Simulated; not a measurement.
**CsI: a single-point run**

Aim: a sound single-point run of CsI. The structure is shown as the input types it. The cell is built on a prototype (rocksalt) and needn't be the phase found in nature.

Method: density functional or hybrid calculation with the settings of its input, plane waves (as first typed).

**1. The structure to begin with**

Symmetry: Fm-3m, No. 225, cubic system. The conventional cell has a = 7.786 Å, b = 7.786 Å, c = 7.786 Å, α = 90.00°, β = 90.00°, γ = 90.00°. Cs (site symmetry m-3m) is surrounded by 6 I at 3.89 Å. Around I (site symmetry m-3m) lie 6 Cs at 3.89 Å.

The cell carries a charge of -0.05 e.

Structure file:

```
CELL_PARAMETERS angstrom
0.00000 3.89321 3.89321
3.89321 0.00000 3.89321
3.89321 3.89321 0.00000
ATOMIC_POSITIONS crystal
Cs 0.00000 0.00000 0.00000
I 0.50000 0.50000 0.50000
```

**2. The calculation**

File input.yaml:

```yaml
crystal:
  lattice:
    - [0.0, 3.8932108931, 3.8932108931]
    - [3.8932108931, 0.0, 3.8932108931]
    - [3.8932108931, 3.8932108931, 0.0]
  atoms:
    - { symbol: Cs, position: [0.0, 0.0, 0.0] }
    - { symbol: I, position: [0.5, 0.5, 0.5] }
kpoints:
  mp_grid: { grid: [4, 4, 4] }
hamiltonian:
  xc: pbe
scf:
  occupations: { method: fixed }
  n_extra_bands: 4
  max_iter: 86
output:
  forces: true
  stress: true
  eigenvalues: true
total_charge: -0.05
```

The run is started by

```bash
> dft run input.yaml --threads 4 --pin off --max-ram 3686MiB --backend cpu --events-out ev --progress --plain --runs-dir out
```

Q: Will this input give a usable result? If not, why, and what should change?

Nothing was computed: the input was turned down at the start. It says: «inconsistent input (total_charge, scf.occupations.method): -0.05 gives a fractional electron count (26.050) which fixed/explicit occupations and the σ = 0 step fill (a smearing width below the step floor) cannot realise ...»

The typed charge leaves an electron count that fixed occupations can't fill in whole bands.

Remedy: remove the charge, or use smearing if the charged cell is meant.

Time and hardware: the run behind this (2 atoms in its input) lasted 0.32 s of wall time on 4 threads (processor not recorded). The program was a development build.
